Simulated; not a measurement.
# Zn7As: from a guess to a relaxed structure, part 3 of 4

The task: take a trial cell of Zn7As to zero force and stress.

DFT PBE, scalar-relativistic, plane waves, PAW.

## (4) Final relaxation

The end of the coarse run is made exact in the group found at a tolerance of 0.06 Å and reduced to its primitive cell.

File input.yaml:

```yaml
crystal:
  lattice:
    - [7.128772006, 0.0, 0.0]
    - [0.0, 7.128772006, 0.0]
    - [0.0, 0.0, 7.128772006]
  atoms:
    - { symbol: Zn, position: [0.3337822309, 0.0, 0.0] }
    - { symbol: Zn, position: [0.6662177691, 0.0, 0.0] }
    - { symbol: Zn, position: [0.0, 0.3337822309, 0.0] }
    - { symbol: Zn, position: [0.0, 0.6662177691, 0.0] }
    - { symbol: Zn, position: [0.0, 0.0, 0.3337822309] }
    - { symbol: Zn, position: [0.0, 0.0, 0.6662177691] }
    - { symbol: Zn, position: [0.0, 0.0, 0.0] }
    - { symbol: As, position: [0.5, 0.5, 0.5] }
basis:
  ecutwfc: 420
kpoints:
  mp_grid: { grid: [6, 6, 6] }
hamiltonian:
  xc: pbe
scf:
  occupations: { method: gaussian, width: 0.1 }
output:
  forces: true
  stress: true
  eigenvalues: true
relax:
  adjacent_minimum: "off"
  f_tol: 0.01
  max_steps: 80
  cell: { stress_tol: 0.05 }
```

Run with:

```sh
$ dft run input.yaml --threads 1 --pin off --max-ram 2560MiB --backend cpu --events-out ev --progress --plain --runs-dir out
```

The log of the run:

```text
Warning: RAYON_NUM_THREADS=1 ignored (pool sized by the plan → 1); use --threads N
Engine: dft, x86_64-unknown-linux-gnu
Pseudopotentials: kind: paw
Pseudopotential: Zn, paw, valence charge 12, recommended cutoff 420 eV (normal), Zn.paw
Pseudopotential: As, paw, valence charge 15, recommended cutoff 420 eV (normal), As.paw
Functional definition: PBE
  parameter kappa = 0.804
  parameter beta = 0.06672455060314922
  exchange = pbe_x(kappa = kappa, mu = beta*pi^2/3)
  correlation = pbe_c(beta = beta)
Crystal: 8 atoms, lattice volume = 362.280 Å³
Basis set: ecut = 420 eV, 7075 PW (Γ), exchange–correlation on 96×96×96 points (8 copies of the dense FFT grid, shifted against one another)
Bands: 60, of which v1, the nominal top of the filled ones, is band 50 counted from 1 (49 counted from 0)
Symmetry: 48 space group operations
Space group: Pm-3m (ITA 221), of the structure as read, at distance tolerance 7.1e-5 Å
k-points: 20 of 216
Non-local potential: Zn, projectors of the file, l = 0: 2, l = 1: 2, l = 2: 3, l = 3: 1
Non-local potential: As, projectors of the file, l = 0: 2, l = 1: 2, l = 2: 3, l = 3: 1
PAW form: soft (Blöchl's): semilocal exchange-correlation on the pseudo side does not see the compensation charge
PAW one-centre angular grid: Zn, 590 points (default); XC on 64 Gauss nodes
PAW one-centre angular grid: As, 590 points (default); XC on 64 Gauss nodes
Initial density: superposition of atomic densities (neutral atoms: chi_scale 0, normalization atom), corrected by the library's trained network
Initial wavefunctions: pseudopotential atomic-orbital guess
Functional: x = pbe(κ = 0.804, μ = 0.2195149727645171), c = pbe(β = 0.06672455060314922)
SCF iter   1: F=—  HF=-28083.683509 eV  |F-HF|=—  |Δ(HF+E_count)|=         —  Δρ=3.28e-2  dr2=2.80e1  ethr=1.77e-3  ⟨swp⟩=9.2  Hψ=5601  notcnv=0  defer=6
preconditioner: auto → Resta (q_TF=auto, 2.198 Å⁻¹)  ε∞=5.8  [insulator: Δε(μ)=0.376 eV  Ē_g=8.381 eV  σ=0.100 eV  W_gap=0.99  n_scr=80 (ndim 8)  ℏωp=18.4 eV  f_vac=0.404  D(μ)=0.05/eV (n_scr^D=0)  ε∞_Penn≈5.8]
SCF iter   2: F=—  HF=-28083.930671 eV  |F-HF|=—  |Δ(HF+E_count)|=   2.47e-1  Δρ=3.50e-2  dr2=2.56e1  ethr=1.77e-3  ⟨swp⟩=3.8  Hψ=2696  notcnv=0  defer=59
preconditioner: auto → LDOS  [metal: Δε(μ)=0.044 eV  Ē_g=8.959 eV  σ=0.100 eV  W_gap=0.24  n_scr=80 (ndim 8)  ℏωp=18.4 eV  f_vac=0.407  D(μ)=6.44/eV (n_scr^D=32)  β→1.0]
SCF iter   3: F=—  HF=-28081.494134 eV  |F-HF|=—  |Δ(HF+E_count)|=    2.44e0  Δρ=9.11e-3  dr2=1.24e0  ethr=1.77e-3  ⟨swp⟩=3.0  Hψ=2655  notcnv=0  defer=41
SCF iter   4: F=—  HF=-28081.459740 eV  |F-HF|=—  |Δ(HF+E_count)|=   3.44e-2  Δρ=3.38e-3  dr2=1.82e-1  ethr=1.25e-3  ⟨swp⟩=1.9  Hψ=1435  notcnv=0  defer=45
SCF iter   5: F=—  HF=-28081.465731 eV  |F-HF|=—  |Δ(HF+E_count)|=   5.99e-3  Δρ=4.13e-3  dr2=1.44e-1  ethr=1.84e-4  ⟨swp⟩=2.0  Hψ=2156  notcnv=0  defer=51
SCF iter   6: F=—  HF=-28081.442107 eV  |F-HF|=—  |Δ(HF+E_count)|=   2.36e-2  Δρ=8.21e-4  dr2=4.87e-3  ethr=1.45e-4  ⟨swp⟩=2.0  Hψ=2373  notcnv=0  defer=56
SCF iter   7: F=—  HF=-28081.441768 eV  |F-HF|=—  |Δ(HF+E_count)|=   3.39e-4  Δρ=4.50e-4  dr2=1.57e-3  ethr=4.92e-6  ⟨swp⟩=2.0  Hψ=1934  notcnv=0  defer=56
SCF iter   8: F=—  HF=-28081.441980 eV  |F-HF|=—  |Δ(HF+E_count)|=   2.13e-4  Δρ=2.06e-4  dr2=3.14e-4  ethr=1.58e-6  ⟨swp⟩=2.0  Hψ=2016  notcnv=0  defer=56
SCF iter   9: F=—  HF=-28081.442048 eV  |F-HF|=—  |Δ(HF+E_count)|=   6.74e-5  Δρ=9.27e-5  dr2=9.90e-5  ethr=3.18e-7  ⟨swp⟩=2.0  Hψ=2049  notcnv=0  defer=56
SCF iter  10: F=—  HF=-28081.442225 eV  |F-HF|=—  |Δ(HF+E_count)|=   1.78e-4  Δρ=3.21e-5  dr2=1.10e-5  ethr=1.00e-7  ⟨swp⟩=2.0  Hψ=2050  notcnv=0  defer=56
SCF iter  11: F=—  HF=-28081.442237 eV  |F-HF|=—  |Δ(HF+E_count)|=   1.14e-5  Δρ=1.75e-5  dr2=7.06e-6  ethr=1.11e-8  ⟨swp⟩=2.0  Hψ=2052  notcnv=0  defer=56
SCF iter  12: F=—  HF=-28081.442237 eV  |F-HF|=—  |Δ(HF+E_count)|=   4.34e-7  Δρ=9.77e-6  dr2=2.20e-6  ethr=7.13e-9  ⟨swp⟩=1.9  Hψ=1191  notcnv=0  defer=56
SCF iter  13: F=—  HF=-28081.442237 eV  |F-HF|=—  |Δ(HF+E_count)|=   1.02e-7  Δρ=4.04e-6  dr2=3.99e-7  ethr=2.23e-9  ⟨swp⟩=1.9  Hψ=1191  notcnv=0  defer=56
SCF iter  14: F=-28081.442237 eV  HF=-28081.442237 eV  |F-HF|=5.20e-9  |Δ(HF+E_count)|=   6.96e-9  Δρ=6.70e-7  dr2=7.56e-9  ethr=1.01e-10  ⟨swp⟩=11.3  Hψ=5268  notcnv=0
SCF 1 converged in 14 iterations: F = -28081.442237 eV  dr2 = 7.56e-9
relax step   1: F+E_penalty+E_count = -28081.44223733 eV  Δ(F+E_penalty+E_count) = +0.000e0 eV  max|allowed force component| = 6.632e-2 eV/Å  Δτ_max = 0.0000 Å  P = +0.153 GPa  Ω = 362.280 Å³  (14 SCF iters, dr2 threshold 1.00e-7 eV, accepted)
Crystal: 8 atoms, lattice volume = 363.545 Å³
Basis set: ecut = 420 eV, 7123 PW (Γ), exchange–correlation on 96×96×96 points (8 copies of the dense FFT grid, shifted against one another)
Initial density: handed on by an earlier stage of this run
Initial wavefunctions: those handed on with the density
iter 1 solved again at ethr=1.63e-6 eV; its pass at ethr=3.10e-3 eV (dr2=1.61e-3 eV) is discarded
SCF iter   1: F=—  HF=-28081.443609 eV  |F-HF|=—  |Δ(HF+E_count)|=         —  Δρ=2.94e-4  dr2=1.63e-3  ethr=1.63e-6  ⟨swp⟩=2.0  Hψ=4613  notcnv=0
preconditioner: auto → LDOS  [metal: Δε(μ)=0.015 eV  Ē_g=8.573 eV  σ=0.100 eV  W_gap=0.08  n_scr=80 (ndim 8)  ℏωp=18.4 eV  f_vac=0.391  D(μ)=23.56/eV (n_scr^D=250)  β→1.0]
SCF iter   2: F=—  HF=-28081.443528 eV  |F-HF|=—  |Δ(HF+E_count)|=   8.15e-5  Δρ=1.92e-4  dr2=1.91e-4  ethr=1.63e-6  ⟨swp⟩=1.0  Hψ=1200  notcnv=0
SCF iter   3: F=—  HF=-28081.443645 eV  |F-HF|=—  |Δ(HF+E_count)|=   1.17e-4  Δρ=1.36e-4  dr2=5.61e-5  ethr=1.92e-7  ⟨swp⟩=2.0  Hψ=2025  notcnv=0
SCF iter   4: F=—  HF=-28081.443631 eV  |F-HF|=—  |Δ(HF+E_count)|=   1.42e-5  Δρ=2.52e-5  dr2=5.46e-6  ethr=5.67e-8  ⟨swp⟩=2.0  Hψ=1915  notcnv=0
SCF iter   5: F=—  HF=-28081.443636 eV  |F-HF|=—  |Δ(HF+E_count)|=   5.07e-6  Δρ=2.60e-5  dr2=2.89e-6  ethr=5.51e-9  ⟨swp⟩=2.0  Hψ=2087  notcnv=0
SCF iter   6: F=—  HF=-28081.443636 eV  |F-HF|=—  |Δ(HF+E_count)|=   3.32e-7  Δρ=6.52e-6  dr2=3.54e-7  ethr=2.92e-9  ⟨swp⟩=2.0  Hψ=2087  notcnv=0
SCF iter   7: F=-28081.443636 eV  HF=-28081.443636 eV  |F-HF|=1.36e-9  |Δ(HF+E_count)|=   2.69e-7  Δρ=3.43e-6  dr2=7.53e-8  ethr=2.78e-10  ⟨swp⟩=5.2  Hψ=4748  notcnv=0
SCF 2 converged in 7 iterations: F = -28081.443636 eV  dr2 = 7.53e-8
relax step   2: F+E_penalty+E_count = -28081.44363635 eV  Δ(F+E_penalty+E_count) = -1.399e-3 eV  max|allowed force component| = 2.835e-2 eV/Å  Δτ_max = 0.0021 Å  P = +0.109 GPa  Ω = 363.545 Å³  energy of the carried Pulay correction = -2.263e-4 eV  (7 SCF iters, dr2 threshold 2.75e-7 eV, accepted)
Crystal: 8 atoms, lattice volume = 366.589 Å³
iter 1 solved again at ethr=8.49e-6 eV; its pass at ethr=3.10e-3 eV (dr2=8.41e-3 eV) is discarded
SCF iter   1: F=—  HF=-28081.444743 eV  |F-HF|=—  |Δ(HF+E_count)|=         —  Δρ=6.75e-4  dr2=8.57e-3  ethr=8.49e-6  ⟨swp⟩=2.0  Hψ=4424  notcnv=0
preconditioner: auto → LDOS  [metal: Δε(μ)=0.014 eV  Ē_g=8.558 eV  σ=0.100 eV  W_gap=0.08  n_scr=80 (ndim 8)  ℏωp=18.3 eV  f_vac=0.393  D(μ)=23.70/eV (n_scr^D=250)  β→1.0]
SCF iter   2: F=—  HF=-28081.444262 eV  |F-HF|=—  |Δ(HF+E_count)|=   4.81e-4  Δρ=4.67e-4  dr2=1.00e-3  ethr=8.49e-6  ⟨swp⟩=2.0  Hψ=1309  notcnv=0
SCF iter   3: F=—  HF=-28081.444212 eV  |F-HF|=—  |Δ(HF+E_count)|=   5.04e-5  Δρ=2.97e-4  dr2=2.94e-4  ethr=1.02e-6  ⟨swp⟩=2.0  Hψ=2021  notcnv=0
SCF iter   4: F=—  HF=-28081.444148 eV  |F-HF|=—  |Δ(HF+E_count)|=   6.42e-5  Δρ=5.79e-5  dr2=2.89e-5  ethr=2.97e-7  ⟨swp⟩=2.0  Hψ=1908  notcnv=0
SCF iter   5: F=—  HF=-28081.444316 eV  |F-HF|=—  |Δ(HF+E_count)|=   1.68e-4  Δρ=6.42e-5  dr2=1.68e-5  ethr=2.91e-8  ⟨swp⟩=2.0  Hψ=2108  notcnv=0
SCF iter   6: F=—  HF=-28081.444315 eV  |F-HF|=—  |Δ(HF+E_count)|=   1.02e-6  Δρ=1.91e-5  dr2=1.85e-6  ethr=1.69e-8  ⟨swp⟩=2.0  Hψ=2086  notcnv=0
SCF iter   7: F=—  HF=-28081.444317 eV  |F-HF|=—  |Δ(HF+E_count)|=   1.74e-6  Δρ=5.06e-6  dr2=1.24e-7  ethr=1.87e-9  ⟨swp⟩=2.0  Hψ=2108  notcnv=0
SCF iter   8: F=-28081.444317 eV  HF=-28081.444317 eV  |F-HF|=1.31e-8  |Δ(HF+E_count)|=   1.15e-7  Δρ=2.24e-6  dr2=4.50e-8  ethr=5.07e-11  ⟨swp⟩=5.2  Hψ=4575  notcnv=0
SCF 3 converged in 8 iterations: F = -28081.444317 eV  dr2 = 4.50e-8
relax step   3: F+E_penalty+E_count = -28081.44431674 eV  Δ(F+E_penalty+E_count) = -6.804e-4 eV  max|allowed force component| = 7.008e-4 eV/Å  Δτ_max = 0.0017 Å  P = +0.006 GPa  Ω = 366.589 Å³  energy of the carried Pulay correction = -7.676e-4 eV  (8 SCF iters, dr2 threshold 5.02e-8 eV, accepted)
Initial wavefunctions: pseudopotential atomic-orbital guess (no wavefunctions were taken with the density)
iter 1 solved again at ethr=2.26e-7 eV; its pass at ethr=3.10e-3 eV (dr2=2.23e-4 eV) is discarded
SCF iter   1: F=—  HF=-28081.431142 eV  |F-HF|=—  |Δ(HF+E_count)|=         —  Δρ=1.59e-4  dr2=6.86e-6  ethr=2.26e-7  ⟨swp⟩=3.0  Hψ=8767  notcnv=0
preconditioner: auto → LDOS  [metal: Δε(μ)=0.015 eV  Ē_g=8.557 eV  σ=0.100 eV  W_gap=0.09  n_scr=80 (ndim 8)  ℏωp=18.3 eV  f_vac=0.393  D(μ)=24.05/eV (n_scr^D=250)  β→1.0]
SCF iter   2: F=—  HF=-28081.445069 eV  |F-HF|=—  |Δ(HF+E_count)|=   1.39e-2  Δρ=1.66e-5  dr2=2.32e-6  ethr=6.93e-9  ⟨swp⟩=3.0  Hψ=2293  notcnv=0
SCF iter   3: F=—  HF=-28081.445053 eV  |F-HF|=—  |Δ(HF+E_count)|=   1.59e-5  Δρ=1.55e-5  dr2=1.20e-6  ethr=2.34e-9  ⟨swp⟩=2.0  Hψ=2096  notcnv=0
SCF iter   4: F=—  HF=-28081.445019 eV  |F-HF|=—  |Δ(HF+E_count)|=   3.47e-5  Δρ=1.09e-5  dr2=2.93e-7  ethr=1.21e-9  ⟨swp⟩=2.0  Hψ=2071  notcnv=0
SCF iter   5: F=—  HF=-28081.445071 eV  |F-HF|=—  |Δ(HF+E_count)|=   5.27e-5  Δρ=4.34e-6  dr2=1.80e-7  ethr=2.96e-10  ⟨swp⟩=2.2  Hψ=2125  notcnv=0
SCF iter   6: F=—  HF=-28081.445071 eV  |F-HF|=—  |Δ(HF+E_count)|=   1.38e-7  Δρ=3.78e-6  dr2=6.56e-8  ethr=1.82e-10  ⟨swp⟩=2.0  Hψ=2046  notcnv=0
SCF iter   7: F=—  HF=-28081.445071 eV  |F-HF|=—  |Δ(HF+E_count)|=   5.32e-7  Δρ=1.50e-6  dr2=1.78e-8  ethr=6.63e-11  ⟨swp⟩=2.0  Hψ=2078  notcnv=0
SCF iter   8: F=—  HF=-28081.445071 eV  |F-HF|=—  |Δ(HF+E_count)|=   5.27e-7  Δρ=2.77e-7  dr2=1.34e-9  ethr=1.80e-11  ⟨swp⟩=2.0  Hψ=2109  notcnv=0
SCF iter   9: F=—  HF=-28081.445071 eV  |F-HF|=—  |Δ(HF+E_count)|=   1.08e-9  Δρ=1.50e-7  dr2=2.20e-10  ethr=1.35e-12  ⟨swp⟩=2.0  Hψ=2208  notcnv=0
SCF iter  10: F=-28081.445071 eV  HF=-28081.445071 eV  |F-HF|=2.18e-11  |Δ(HF+E_count)|=   3.67e-9  Δρ=2.03e-8  dr2=3.00e-12  ethr=1.00e-12  ⟨swp⟩=5.5  Hψ=4413  notcnv=0
SCF 4 converged in 10 iterations: F = -28081.445071 eV  dr2 = 3.00e-12
relax step   4: F+E_penalty+E_count = -28081.44507142 eV  Δ(F+E_penalty+E_count) = -7.547e-4 eV  max|allowed force component| = 6.757e-4 eV/Å  Δτ_max = 0.0000 Å  P = +0.006 GPa  Ω = 366.589 Å³  stress off target by 6.25e-3 GPa  SCF on the basis re-selected at this cell (its energy is not comparable with the rows above)  (10 SCF iters)
basis re-selected at this cell: Δ(F+E_penalty+E_count) = -7.547e-4 eV, ΔP = +0.000 GPa vs the last step (what re-selecting the basis moved, of the pressure what is left beyond the Pulay correction that the steps carried, after the strain that the cell walked since its last selection, with what the two solves' SCF thresholds leave and, on support functions, any second-order correction that the steps lacked; it is no measure of the basis error at this ecutwfc). This SCF's stress stands 6.25e-3 GPa from its target on what of the cell is left free (relax.cell.stress_tol is 5.00e-2 GPa) and its largest allowed force component is 6.76e-4 eV/Å (relax.f_tol is 1.00e-2 eV/Å): within both
SCF converged after 10 iterations
Free energy (F): -28081.445071 eV
Harris-Foulkes:  -28081.445071 eV  (|F-HF|=2.18e-11)
Internal energy: -28081.325008 eV  (E = F + TS)
E sigma→0 (E₀):  -28081.385040 eV
Entropy (-TS):   -0.120063 eV (-15.008 meV/atom)
Fermi energy:    1.055258 eV
--- Per-component energies (eV) ---
  E_band       = -812.117482
  E_kinetic    = 1008.687935
  E_local      = -21450.329248  (includes V_loc(G=0)·N_el)
  E_nonlocal   = 3603.583401
  E_hartree    = 9480.699652
  E_xc         = -1030.407303
  E_vxc        = -428.533430  (∫ρ·V_xc dr)
  E_paw        = -14606.506851  (= ΣΔE_a)
  E_vpaw       = -2506.922843  (= ΣTr[D̂ρ^β])
  E_aug_tail   = -0.002515  (compensation charges beyond the density's cutoff)
  E_ewald      = -5087.050080
  E_smearing   = -0.120063  (= −TS)
  E_closure    = 0.000000  (closes the sum)
  Σ components = -28081.445071   (vs F -28081.445071, Δ=0.00e0)
--- Forces (eV/Å), atoms counted from 1 ---
  atom   1  Zn     0.00067572    -0.00000000    -0.00000000
  atom   2  Zn    -0.00067572     0.00000000     0.00000000
  atom   3  Zn     0.00000000     0.00067572     0.00000000
  atom   4  Zn    -0.00000000    -0.00067572    -0.00000000
  atom   5  Zn    -0.00000000     0.00000000     0.00067572
  atom   6  Zn     0.00000000    -0.00000000    -0.00067572
  atom   7  Zn    -0.00000000    -0.00000000    -0.00000000
  atom   8  As    -0.00000000    -0.00000000     0.00000000
  max |Σ_I F_I| component: 7.37e-18 eV/Å
--- Stress (GPa, compression-positive) ---
        0.006252       0.000000      -0.000000
        0.000000       0.006252      -0.000000
       -0.000000      -0.000000       0.006252
  P = ⅓ Tr σ = 0.0063 GPa (0.063 kbar)
--- Band table (eV; the first three rows and the last of 20) ---
  k-point 0: bands = ["-33.9879", "-33.9879", "-33.9879", "-33.9879", "-33.9879", "-7.9763", "-7.3305", "-7.3305", "-7.3034", "-6.8401", "-6.8401", "-6.8401", "-6.3095", "-6.3095", "-6.3095", "-6.2065", "-6.2065", "-6.2065", "-6.0849", "-6.0849", "-6.0166", "-6.0166", "-6.0166", "-5.9987", "-5.9575", "-5.9433", "-5.9433", "-5.9433", "-5.9384", "-5.9384", "-5.9198", "-5.9198", "-5.7551", "-5.7551", "-5.7551", "-5.6976", "-5.6976", "-5.6976", "-5.6594", "-5.6594", "-5.6594", "-5.2221", "-2.3060", "-2.3060", "-1.8156", "-1.8156", "-1.8156", "-1.2810", "1.0791", "1.0791", "1.0791", "3.6303", "3.6303", "3.6303", "3.7068", "3.7068", "3.7068", "4.0618", "4.0618", "4.0618"]
  k-point 1: bands = ["-33.9879", "-33.9879", "-33.9879", "-33.9879", "-33.9879", "-7.9756", "-7.3305", "-7.3204", "-7.2545", "-6.8516", "-6.8516", "-6.8400", "-6.3248", "-6.2918", "-6.2918", "-6.2074", "-6.1885", "-6.1885", "-6.1330", "-6.0791", "-6.0446", "-6.0274", "-6.0166", "-6.0166", "-5.9851", "-5.9747", "-5.9448", "-5.9448", "-5.9447", "-5.9249", "-5.9228", "-5.9198", "-5.7615", "-5.7615", "-5.7095", "-5.7095", "-5.6976", "-5.6677", "-5.6677", "-5.6596", "-5.6594", "-5.2024", "-2.7344", "-2.3036", "-1.7932", "-1.7932", "-1.7067", "-0.7430", "1.0654", "1.0654", "1.1008", "3.0502", "3.0502", "3.6044", "3.6426", "3.7790", "3.8653", "3.8653", "4.6687", "4.6687"]
  k-point 2: bands = ["-33.9879", "-33.9879", "-33.9879", "-33.9879", "-33.9879", "-7.9743", "-7.3304", "-7.3180", "-7.0952", "-6.8723", "-6.8723", "-6.8397", "-6.4656", "-6.2712", "-6.2712", "-6.2517", "-6.2092", "-6.1254", "-6.1254", "-6.0640", "-6.0634", "-6.0386", "-6.0164", "-6.0164", "-6.0003", "-5.9656", "-5.9519", "-5.9519", "-5.9448", "-5.9314", "-5.9198", "-5.9125", "-5.7983", "-5.7983", "-5.7299", "-5.7299", "-5.6976", "-5.6741", "-5.6741", "-5.6594", "-5.5728", "-5.1619", "-3.1610", "-2.2987", "-1.7471", "-1.7471", "-1.6925", "0.2852", "1.0305", "1.0305", "1.1448", "2.6575", "2.6575", "3.2783", "3.4332", "3.6679", "3.7928", "3.7928", "4.1197", "5.7233"]
  k-point 19: bands = ["-33.9879", "-33.9879", "-33.9879", "-33.9879", "-33.9879", "-7.9714", "-7.0877", "-7.0877", "-6.9175", "-6.9175", "-6.9175", "-6.6274", "-6.6274", "-6.6274", "-6.5178", "-6.1444", "-6.1444", "-6.1444", "-6.0767", "-6.0401", "-6.0401", "-6.0401", "-5.9962", "-5.9962", "-5.9962", "-5.9947", "-5.9947", "-5.9861", "-5.9861", "-5.9395", "-5.9395", "-5.9395", "-5.8878", "-5.8878", "-5.8878", "-5.8845", "-5.7517", "-5.7517", "-5.7517", "-5.4004", "-5.4004", "-4.9883", "-3.2338", "-3.2338", "-3.2338", "0.6971", "0.6971", "0.6971", "1.3281", "1.3281", "1.3281", "2.0928", "2.0928", "2.1208", "2.1208", "2.1208", "4.2276", "5.2127", "5.2127", "5.2127"]
--- Relaxed structure (3 steps of the walk, 3 accepted, 1 SCFs on fresh bases) ---
  F+E_penalty+E_count = -28081.44507142 eV   max|allowed force component| = 6.757e-4 eV/Å   (the final SCF, on the basis selected at the relaxed cell)
  cell:  # Å, volume = 366.5891 Å³
    - [7.156925880499371, 1.925929944387236e-34, -2.246918268451775e-34]
    - [6.419766481290786e-35, 7.156925880499371, 0.0]
    - [-2.246918268451775e-34, 0.0, 7.156925880499371]
  atoms:
    - { symbol: Zn, position: [0.3332519483447365, -4.9428668185939564e-20, -2.2813231470433628e-20] }
    - { symbol: Zn, position: [0.6667480516552635, -4.942866818593953e-20, -2.281323147043367e-20] }
    - { symbol: Zn, position: [-3.4219847205650377e-20, 0.3332519483447365, -2.281323147043363e-20] }
    - { symbol: Zn, position: [-3.421984720565045e-20, 0.6667480516552635, -2.2813231470433682e-20] }
    - { symbol: Zn, position: [-3.42198472056505e-20, -4.942866818593957e-20, 0.3332519483447365] }
    - { symbol: Zn, position: [-3.4219847205650395e-20, -4.942866818593962e-20, 0.6667480516552635] }
    - { symbol: Zn, position: [-3.4219847205650515e-20, -4.942866818593953e-20, -2.281323147043366e-20] }
    - { symbol: As, position: [0.49999999999999994, 0.49999999999999994, 0.49999999999999994] }
```

It took 1.9 min on 1 thread of Intel Xeon Platinum 8488C (Sapphire Rapids), shared host; peak memory 0.77 GiB.

Step by step:

```
step  energy from step 1 (eV/cell)  largest force component (eV/Å)  pressure (GPa)  volume (Å³)
   1                        0.0000                          0.0663            0.15       362.28
   2                       -0.0014                          0.0283            0.11       363.55
   3                       -0.0021                          0.0007            0.01       366.59
   4                       -0.0028                          0.0007            0.01       366.59
```

Step 1 is the start. Step 4 repeats the geometry before it on a plane-wave basis chosen anew for that cell, so its energy need not be comparable with the rows above.

|  | before | after | change |
| --- | --- | --- | --- |
| a (Å) | 7.129 | 7.157 | +0.4 % |
| b (Å) | 7.129 | 7.157 | +0.4 % |
| c (Å) | 7.129 | 7.157 | +0.4 % |
| volume (Å³/atom) | 45.28 | 45.82 | +1.2 % |
| shortest distance (Å) | 2.370 | 2.385 | +0.6 % |
| space group (0.01 Å) | Pm-3m | Pm-3m | same |

Forces and stress were held to the start's 48 operations: a distortion of lower symmetry was not tested.

[end of part 3 of 4]
